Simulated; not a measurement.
**ZrBiAu2Cl2: what a guessed cell relaxes into**

The task: take a trial cell of ZrBiAu2Cl2 to zero force and stress.

Program: an electronic-structure code. Level of theory: DFT PBE+D3(BJ), scalar-relativistic, plane waves, PAW. These are calculated values, not measurements.

2 further runs of the same task are left out: 1 that didn't finish, 1 set aside as unsound or not needed.

## 1. The system as given

Symmetry: P3m1, No. 156, trigonal system. The conventional cell has a = 3.401 Å, b = 3.401 Å, c = 12.733 Å, α = 90.00°, β = 90.00°, γ = 120.00°. Zr (site symmetry 3m) has 6 Cl at 2.53 Å as nearest neighbours. Bi (site symmetry 3m) has 6 Au at 2.56 to 2.59 Å as nearest neighbours. Au (site symmetry 3m) has 3 Bi at 2.56 Å as nearest neighbours. Around Au (site symmetry 3m) lie 3 Bi at 2.59 Å. Around Cl (site symmetry 3m) lie 3 Zr at 2.53 Å.

As a file:

```
CELL_PARAMETERS angstrom
3.40138 0.00000 0.00000
-1.70069 2.94568 0.00000
0.00000 0.00000 12.73327
ATOMIC_POSITIONS crystal
Zr 0.00000 0.00000 0.63075
Bi 0.00000 0.00000 0.12918
Au 0.33333 0.66667 0.00000
Au 0.33333 0.66667 0.26149
Cl 0.33333 0.66667 0.50534
Cl 0.66667 0.33333 0.75615
```

Recipe of the guess: two kinds of sheet stacked in turn (P3m1, No. 156). The dimensions are guesses.

## 2. A first look at the guess

The input, input.yaml:

```yaml
crystal:
  lattice:
    - [3.40137732, 0.0, 0.0]
    - [-1.70068866, 2.94567917, 0.0]
    - [0.0, 0.0, 12.73327099]
  atoms:
    - { symbol: Zr, position: [0.0, 0.0, 0.63074672] }
    - { symbol: Bi, position: [0.0, 0.0, 0.12917639] }
    - { symbol: Au, position: [0.33333333, 0.66666667, 0.0] }
    - { symbol: Au, position: [0.33333333, 0.66666667, 0.26149343] }
    - { symbol: Cl, position: [0.33333333, 0.66666667, 0.50534279] }
    - { symbol: Cl, position: [0.66666667, 0.33333333, 0.75615064] }
basis:
  ecutwfc: 420
kpoints:
  mp_grid: { grid: [6, 6, 2] }
hamiltonian:
  xc: pbe
  dispersion: d3bj
scf:
  occupations: { method: gaussian, width: 0.1 }
  lower_state_search: "off"
output:
  forces: true
  stress: true
  eigenvalues: true
```

The run is started by

```sh
> dft run input.yaml --threads 1 --pin off --max-ram 2560MiB --backend cpu --events-out ev --progress --plain --runs-dir out
```

Output, cut to the lines that bear on the results:

```text
Warning: RAYON_NUM_THREADS=1 ignored (pool sized by the plan → 1); use --threads N
[...]
Pseudopotentials: kind: paw
Pseudopotential: Zr, paw, valence charge 12, recommended cutoff 420 eV (normal), Zr.paw
Pseudopotential: Bi, paw, valence charge 15, recommended cutoff 420 eV (normal), Bi.paw
Pseudopotential: Au, paw, valence charge 19, recommended cutoff 420 eV (normal), Au.paw
Pseudopotential: Cl, paw, valence charge 7, recommended cutoff 420 eV (normal), Cl.paw
Functional definition: PBE
[...]
Crystal: 6 atoms, lattice volume = 127.579 Å³
Basis set: ecut = 420 eV, 2467 PW (Γ), exchange–correlation on 48×48×180 points (8 copies of the dense FFT grid, shifted against one another)
[...]
SCF converged after 10 iterations
Free energy (F): -45040.958240 eV
[...]
E sigma→0 (E₀):  -45040.950663 eV
Entropy (-TS):   -0.015155 eV (-2.526 meV/atom)
Fermi energy:    13.529843 eV
[...]
--- Forces (eV/Å), atoms counted from 1 ---
  atom   1  Zr    -0.00000000    -0.00000000    -0.03266382
  atom   2  Bi     0.00000000     0.00000000     0.49292186
  atom   3  Au    -0.00000000    -0.00000000    -5.34212125
  atom   4  Au     0.00000000    -0.00000000     4.85923043
  atom   5  Cl    -0.00000000    -0.00000000    -1.36855563
  atom   6  Cl     0.00000000     0.00000000     1.39121729
[...]
--- Stress (GPa, compression-positive) ---
       18.674576       0.000000       0.000000
        0.000000      18.674576       0.000000
        0.000000       0.000000      25.190077
  P = ⅓ Tr σ = 20.8464 GPa (208.464 kbar)
--- Band table (eV; the first three rows and the last of 14) ---
[...]
```

Run time: 6 s. Hardware: 1 thread of Arm Neoverse V2, shared host; peak memory 0.4 GiB.

The probe gives pressure 20.8 GPa, largest force 5.34 eV/Å, gap on this mesh none (metal). A guess like this is first relaxed loosely on the coarse mesh.

## 3. Spin check on a coarse mesh

input.yaml, as its differences from that of step 2:

```diff
@@ -8,4 +8,4 @@
     - { symbol: Bi, position: [0.0, 0.0, 0.12917639] }
-    - { symbol: Au, position: [0.33333333, 0.66666667, 0.0] }
-    - { symbol: Au, position: [0.33333333, 0.66666667, 0.26149343] }
+    - { symbol: Au, position: [0.33333333, 0.66666667, 0.0], spin: 1.0 }
+    - { symbol: Au, position: [0.33333333, 0.66666667, 0.26149343], spin: 1.0 }
     - { symbol: Cl, position: [0.33333333, 0.66666667, 0.50534279] }
@@ -26 +26,4 @@
   eigenvalues: true
+  populations: true
+magnetization:
+  spin_polarized: true
```

The run is started by

```sh
> dft run input.yaml --threads 1 --pin off --max-ram 2560MiB --backend cpu --events-out ev --progress --plain --runs-dir out
```

Output, cut to the lines that bear on the results:

```text
[...]
SCF converged after 18 iterations
Magnetization: -0.0000 μB (39.5000 up, 39.5000 down)
Absolute magnetization: 0.0000 μB (∫|ρ↑−ρ↓|, with the PAW one-centre terms)
Spin contamination: 0.0000 ħ² per cell (⟨S²⟩ above its minimum at these occupations)
[...]
        0.000000       0.000000      25.190057
  P = ⅓ Tr σ = 20.8464 GPa (208.464 kbar)
--- Band table (eV; the first three rows and the last of 28) ---
[...]
--- Löwdin populations: 6 sites ---
  site symbol       q [e]    m [muB]
     0     Zr     11.6206    -0.0000
     1     Bi     15.2042    -0.0000
     2     Au     18.7295    -0.0000
     3     Au     18.7250    -0.0000
     4     Cl      7.1009     0.0000
     5     Cl      7.1032    -0.0000
  spilling = 0.006540 (of n_electrons = 79.000000)
```

It took 24 s on 1 thread of Arm Neoverse V2, shared host; peak memory 0.45 GiB.

By site:

| atom | Löwdin electrons |
| --- | --- |
| Zr1 | 11.62 |
| Bi2 | 15.20 |
| Au3 | 18.73 |
| Au4 | 18.73 |
| Cl5 | 7.10 |
| Cl6 | 7.10 |

The Löwdin counts miss 0.52 of the 79 electrons, which the atomic orbitals do not span, so they are no charges.

The same cell is solved with trial moments on Au. The largest site moment that stays is 0.00 μB and the cell's total 0.00 μB. The workflow keeps spin only above 0.25 μB on a site, so the next run goes without spin.

(Part 1 of 3 ends here.)
